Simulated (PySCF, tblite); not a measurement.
# CH₇FGe₃O: geometry, infrared bands and NMR shifts

What infrared bands and NMR shifts should CH₇FGe₃O (`[F][Ge@]1([GeH3])[O][CH2][GeH2]1`) show?

The runs use tblite 0.8.0 and PySCF 2.14.0, with density-fitted response routines of our own; the level of theory stands in each step. All values are computed, except where a source is named. Atoms are numbered from 0 throughout.

### Step 1. Starting geometry

13 atoms, charge 0, multiplicity 1; geometry from: force field or distance geometry start.

Bonds of the start (Å): F0–Ge1 1.73, Ge1–Ge2 2.38, Ge1–O3 1.77, O3–C4 1.40, C4–Ge5 1.93, Ge5–Ge1 2.36, Ge2–H6 1.55, Ge2–H7 1.57, Ge2–H8 1.56, C4–H9 1.11, C4–H10 1.11, Ge5–H11 1.54, Ge5–H12 1.53.

### Step 2. Geometry optimisation with GFN2-xTB

The job: settings as JSON, then the geometry in Å.

```
{"job": {"kind": "relax", "xc": "GFN2-xTB", "basis": "xTB"}, "charge": 0, "multiplicity": 1}
F      0.065400    -0.561900    -2.465100
Ge     0.258400    -0.342400    -0.763300
Ge     2.484400    -0.166000     0.068100
O     -0.846400    -1.397700     0.130800
C     -1.999700    -0.605400     0.167800
Ge    -1.193500     1.137900     0.359700
H      2.484400     0.062700     1.606000
H      3.199100     1.093600    -0.528800
H      3.354700    -1.390900    -0.338200
H     -2.650600    -0.701100    -0.729600
H     -2.561200    -0.852400     1.096500
H     -0.788400     1.436800     1.814800
H     -1.811100     2.287300    -0.436400
```

Command:

```console
> OMP_NUM_THREADS=1 python probes_run.py task.json out
```

This one command runs all jobs of the session in turn.

Standard output:

```text
step      E/eV     max force
  0    -552.65663    2.214
  1    -552.85734    1.200
  2    -553.02445    0.974
  3    -553.08801    0.728
  4    -553.13859    0.688
  5    -553.18769    0.618
  6    -553.24840    0.730
  7    -553.30688    0.676
  8    -553.35123    0.541
  9    -553.38877    0.479
 10    -553.42199    0.447
 11    -553.44388    0.350
 12    -553.45966    0.343
 13    -553.47381    0.344
 14    -553.48519    0.295
 15    -553.49508    0.248
 16    -553.50300    0.270
 17    -553.50911    0.231
 18    -553.51447    0.180
 19    -553.51904    0.174
 20    -553.52326    0.173
 21    -553.52797    0.178
 22    -553.53392    0.244
 23    -553.54164    0.299
 24    -553.55101    0.305
 25    -553.56079    0.269
 26    -553.56868    0.178
 27    -553.57384    0.174
 28    -553.57834    0.192
 29    -553.58387    0.227
 30    -553.58994    0.211
 31    -553.59521    0.196
 32    -553.59895    0.158
 33    -553.60185    0.138
 34    -553.60525    0.186
 35    -553.61021    0.241
 36    -553.61662    0.285
 37    -553.62296    0.268
 38    -553.62814    0.202
 39    -553.63307    0.199
 40    -553.63847    0.230
 41    -553.64352    0.182
 42    -553.64738    0.167
 43    -553.65026    0.182
 44    -553.65315    0.195
 45    -553.65713    0.181
 46    -553.66081    0.153
 47    -553.66329    0.156
 48    -553.66548    0.124
 49    -553.66787    0.129
 50    -553.67055    0.130
 51    -553.67362    0.150
 52    -553.67731    0.142
 53    -553.68170    0.175
 54    -553.68680    0.196
 55    -553.69247    0.198
 56    -553.69820    0.209
 57    -553.70305    0.194
 58    -553.70411    0.275
 59    -553.70924    0.140
 60    -553.71095    0.106
 61    -553.71275    0.108
 62    -553.71394    0.094
 63    -553.71488    0.069
 64    -553.71528    0.045
 65    -553.71551    0.041
 66    -553.71573    0.041
 67    -553.71595    0.033
 68    -553.71611    0.027
 69    -553.71624    0.023
 70    -553.71632    0.021
 71    -553.71639    0.019
 72    -553.71645    0.023
 73    -553.71653    0.027
 74    -553.71664    0.025
 75    -553.71676    0.026
 76    -553.71683    0.016
 77    -553.71688    0.019
 78    -553.71693    0.022
 79    -553.71702    0.024
 80    -553.71713    0.029
 81    -553.71724    0.021
 82    -553.71729    0.012
 83    -553.71732    0.011
 84    -553.71734    0.011
 85    -553.71736    0.016
 86    -553.71742    0.022
 87    -553.71751    0.027
 88    -553.71764    0.028
 89    -553.71779    0.023
 90    -553.71789    0.017
 91    -553.71794    0.018
 92    -553.71798    0.018
 93    -553.71804    0.020
 94    -553.71812    0.024
 95    -553.71820    0.031
 96    -553.71826    0.033
 97    -553.71831    0.023
 98    -553.71835    0.013
 99    -553.71837    0.008
```

Hardware: 1 thread of Arm Neoverse V1, shared host.

Step by step: (not every step is listed)

```tsv
step	energy from step 0 (eV)	largest force (eV/Å)
0	0.0000	2.2138
1	-0.2007	1.1996
2	-0.3678	0.9737
3	-0.4314	0.7278
4	-0.4820	0.6885
5	-0.5311	0.6179
6	-0.5918	0.7298
7	-0.6503	0.6758
8	-0.6946	0.5406
16	-0.8464	0.2699
24	-0.8944	0.3055
32	-0.9423	0.1577
40	-0.9818	0.2296
48	-1.0089	0.1238
56	-1.0416	0.2091
64	-1.0587	0.0445
72	-1.0598	0.0232
80	-1.0605	0.0289
88	-1.0610	0.0285
94	-1.0615	0.0244
95	-1.0616	0.0314
96	-1.0616	0.0328
97	-1.0617	0.0233
98	-1.0617	0.0132
99	-1.0617	0.0083
```

Close pairs (by a distance rule), those that changed most:

```tsv
bond	before (Å)	after (Å)	change (Å)
Ge1–Ge5	2.358	2.522	+0.164
F0–Ge1	1.727	1.839	+0.112
C4–Ge5	1.930	2.032	+0.102
Ge1–Ge2	2.383	2.465	+0.082
Ge1–O3	1.770	1.849	+0.079
Ge2–H7	1.566	1.509	-0.057
Ge2–H8	1.557	1.502	-0.054
Ge2–H6	1.555	1.509	-0.046
```

The next job starts from the end point, and lists it.

### Step 3. Harmonic vibrations with GFN2-xTB

The job: settings as JSON, then the geometry in Å.

```
{"job": {"kind": "ir", "xc": "GFN2-xTB", "basis": "xTB"}, "charge": 0, "multiplicity": 1}
F      0.460355     0.269199    -2.327311
Ge     0.459679     0.327198    -0.489228
Ge     2.740042    -0.468605     0.002349
O     -0.590789    -1.095413     0.050498
C     -1.874829    -0.658221     0.376220
Ge    -1.736954     1.360672     0.193433
H      2.977626    -0.574453     1.488739
H      3.826678     0.443703    -0.511468
H      3.015571    -1.828439    -0.573370
H     -2.615894    -1.078100    -0.313043
H     -2.133909    -0.972044     1.393994
H     -1.864019     2.195236     1.485259
H     -2.667945     2.079755    -0.793800
```

Standard output:

```text
mode    cm-1     km/mol
  1     -14.1      0.02
  2      41.2      0.43
  3      52.1      0.94
  4      97.5      3.43
  5     106.6     11.04
  6     134.2      5.11
  7     175.5     16.47
  8     244.6     22.05
  9     275.0     24.06
 10     314.8      3.32
 11     344.0    103.45
 12     356.0     33.40
 13     390.7    196.44
 14     399.0    120.89
 15     410.5     26.66
 16     507.6    386.87
 17     576.1    313.37
 18     722.7    911.73
 19     755.2     33.93
 20     781.0    397.66
 21     830.6    124.34
 22     833.0    152.39
 23    1024.1     66.80
 24    1159.2      8.38
 25    1191.8      9.76
 26    1449.3      1.39
 27    1657.1    401.17
 28    1793.3    639.54
 29    1858.8    123.89
 30    1968.8    526.85
 31    1999.2    440.30
 32    2867.5     51.39
 33    2890.1     29.67
```

The strongest bands and the atoms that carry them (share of the mass-weighted mode):

```tsv
cm⁻¹	km/mol	atoms
508	386.9	O3 40 %, H11 22 %, H12 19 %
576	313.4	C4 54 %, O3 22 %
723	911.7	H7 31 %, H6 31 %, H8 30 %
781	397.7	H11 45 %, H12 44 %
1657	401.2	H11 66 %, H12 32 %
1793	639.5	H12 66 %, H11 32 %
1969	526.9	H6 50 %, H7 48 %
1999	440.3	H8 78 %, H7 11 %
```

### Step 4. NMR shieldings: PBE0/pcSseg-1

Settings changed since step 3:

```diff
@@ -1,2 +1,2 @@
-{"job": {"kind": "ir", "xc": "GFN2-xTB", "basis": "xTB"}, "charge": 0, "multiplicity": 1}
+{"job": {"kind": "nmr", "xc": "PBE0", "basis": "pcSseg-1"}, "charge": 0, "multiplicity": 1}
 F      0.460355     0.269199    -2.327311
```

Method: GIAO PBE0/pcSseg-1 NMR shielding, non-relativistic, gas phase.

Standard output:

```text
coarse grid: 55216 points
cycle   1  E = -6446.4523979394  dE = -1.574e+00  |g| = 1.720e+00  |ddm| = 3.549e+00
cycle   2  E = -6445.1048532674  dE =  1.348e+00  |g| = 3.011e+00  |ddm| = 3.202e+00
cycle   3  E = -6446.6295395218  dE = -1.525e+00  |g| = 7.351e-01  |ddm| = 2.901e+00
cycle   4  E = -6446.7301497424  dE = -1.006e-01  |g| = 1.622e-01  |ddm| = 5.966e-01
cycle   5  E = -6446.7321967087  dE = -2.047e-03  |g| = 1.101e-01  |ddm| = 1.755e-01
cycle   6  E = -6446.7341313177  dE = -1.935e-03  |g| = 2.327e-02  |ddm| = 8.041e-02
cycle   7  E = -6446.7342268437  dE = -9.553e-05  |g| = 4.379e-03  |ddm| = 2.352e-02
cycle   8  E = -6446.7342308624  dE = -4.019e-06  |g| = 1.376e-03  |ddm| = 5.821e-03
final grid: 110744 points
cycle   9  E = -6446.7341612108  dE =  2.748e-07  |g| = 1.801e-03  |ddm| = 3.101e-03
cycle  10  E = -6446.7341601930  dE =  1.018e-06  |g| = 2.721e-03  |ddm| = 4.225e-03
cycle  11  E = -6446.7341619828  dE = -1.790e-06  |g| = 3.826e-04  |ddm| = 2.598e-03
cycle  12  E = -6446.7341620068  dE = -2.400e-08  |g| = 5.160e-05  |ddm| = 2.630e-04
cycle  13  E = -6446.7341620072  dE = -4.184e-10  |g| = 8.084e-06  |ddm| = 3.625e-05
converged SCF energy = -6446.7341620072

GIAO shielding tensors (ppm)
atom      isotropic    diamagn.    paramagn.     s11        s22        s33       span
  0 F      253.358     477.955    -224.597    127.661    273.509    358.904    231.243
  1 Ge    1107.482    2754.519   -1647.037    946.969   1100.402   1275.076    328.107
  2 Ge    1625.887    2754.462   -1128.574   1576.840   1593.734   1707.087    130.247
  3 O      139.879     404.147    -264.268     13.904    120.424    285.309    271.405
  4 C      111.001     243.459    -132.458     52.260    104.728    176.015    123.755
  5 Ge    1293.598    2757.007   -1463.408    911.767   1318.223   1650.806    739.039
  6 H       27.974      28.242      -0.267     21.148     23.137     39.638     18.491
  7 H       28.001      27.697       0.305     21.361     22.631     40.012     18.651
  8 H       27.713      28.043      -0.330     21.052     22.708     39.379     18.327
  9 H       26.251      28.108      -1.857     21.242     25.078     32.433     11.191
 10 H       26.367      28.383      -2.016     21.644     25.275     32.183     10.539
 11 H       25.402      28.359      -2.958     20.211     20.942     35.053     14.842
 12 H       25.254      28.251      -2.997     19.758     20.527     35.478     15.719
```

Wall time 45 s (1 thread of Arm Neoverse V1, shared host); peak memory 1.1 GiB.

The references, computed at this level on geometries of the same kind, shield at (ppm): ¹H TMS 31.72, ¹³C TMS 186.9, ¹⁹F CFCl3 170.9, ¹⁷O H2O 336.1, ⁷³Ge GeMe4 1331. Their shielding less the atom's gives the shift. The references are single molecules in the gas phase, so shifts against H2O, NH3, PH3, H3PO4 or CFCl3 are not on the usual liquid scales and can be off by tens of ppm. Atoms listed in one row are averaged.

```tsv
atoms	environment	σ (ppm)	δ (ppm)
C4	sp3 CH2 bonded to Ge and O	111.0	75.9
H12	hydrogen on a germanium bonded to C, Ge, in a 4-membered ring	25.25	6.46
H11	hydrogen on a germanium bonded to C, Ge, in a 4-membered ring	25.40	6.32
H9	hydrogen on an sp3 CH2 bonded to Ge and O	26.25	5.47
H10	hydrogen on an sp3 CH2 bonded to Ge and O	26.37	5.35
H6, H7, H8	hydrogen on a germanium bonded to Ge	27.90	3.82
F0	fluorine bonded to Ge	253.4	-82.4
Ge1	germanium bonded to F, 2 Ge, O, in a 4-membered ring	1107	223
Ge5	germanium bonded to C, Ge, 2 H, in a 4-membered ring	1294	37
Ge2	germanium bonded to Ge, 3 H	1626	-295
O3	oxygen bonded to C, Ge, in a 4-membered ring	139.9	196.2
```

The run also stored atomic charges by several schemes (e):

```tsv
atoms	Mulliken	IAO	Hirshfeld	ESP fit
F0	-0.51	-0.54	-0.29	-0.33
Ge1	0.82	0.82	0.35	0.42
Ge2	0.00	0.23	0.24	0.10
O3	-0.68	-0.60	-0.26	-0.43
C4	-0.07	-0.25	-0.08	0.11
Ge5	0.08	0.35	0.27	0.12
```

Mayer bond orders: F0–Ge1 0.76, Ge1–Ge2 0.82, Ge1–O3 0.77, O3–C4 0.93, C4–Ge5 0.92, Ge5–Ge1 0.80.

Ring of atoms Ge1, O3, C4, Ge5: NICS(0) 0.0, NICS(1) 0.1, NICS(1)zz 6.3 ppm (means of both faces).

### Step 5. Summary of results

| quantity | value |
| --- | --- |
| strongest single infrared mode (GFN2-xTB) | 723 cm⁻¹, 912 km/mol |
| zero-point energy (GFN2-xTB) | 40.3 kcal/mol |
| ¹³C shifts against TMS (PBE0/pcSseg-1) | 75.9 ppm |
| ¹H shifts against TMS (PBE0/pcSseg-1, means over atoms taken as alike) | 6.46, 6.32, 5.47, 5.35, 3.82 ppm |
| ¹⁹F shifts against CFCl3 (PBE0/pcSseg-1) | -82.4 ppm |
| ⁷³Ge shifts against GeMe4 (PBE0/pcSseg-1) | 223, 37, -295 ppm |
| ¹⁷O shifts against H2O (PBE0/pcSseg-1) | 196.2 ppm |

In words: The optimisation took 99 steps and gained 1.062 eV; among the close pairs (by a distance rule), Ge1–Ge5 changed most, from 2.358 to 2.522 Å. The lowest mode is slightly imaginary (14i cm⁻¹), a soft motion within the noise of the Hessian, so the minimum is not strictly shown. The strongest single mode, at 723 cm⁻¹, has its largest shares on H7, H6 and H8 (the list is cut at 3 atoms). GFN2-xTB is a fitted tight-binding method: band positions and strengths are rough. Its intensities can rank the bands wrongly. At PBE0/pcSseg-1: Shielding is most anisotropic at Ge5 (span 739 ppm, paramagnetic term -1463 ppm). Spin-orbit coupling is left out, which matters for shieldings and couplings at and beside the heavy atoms.
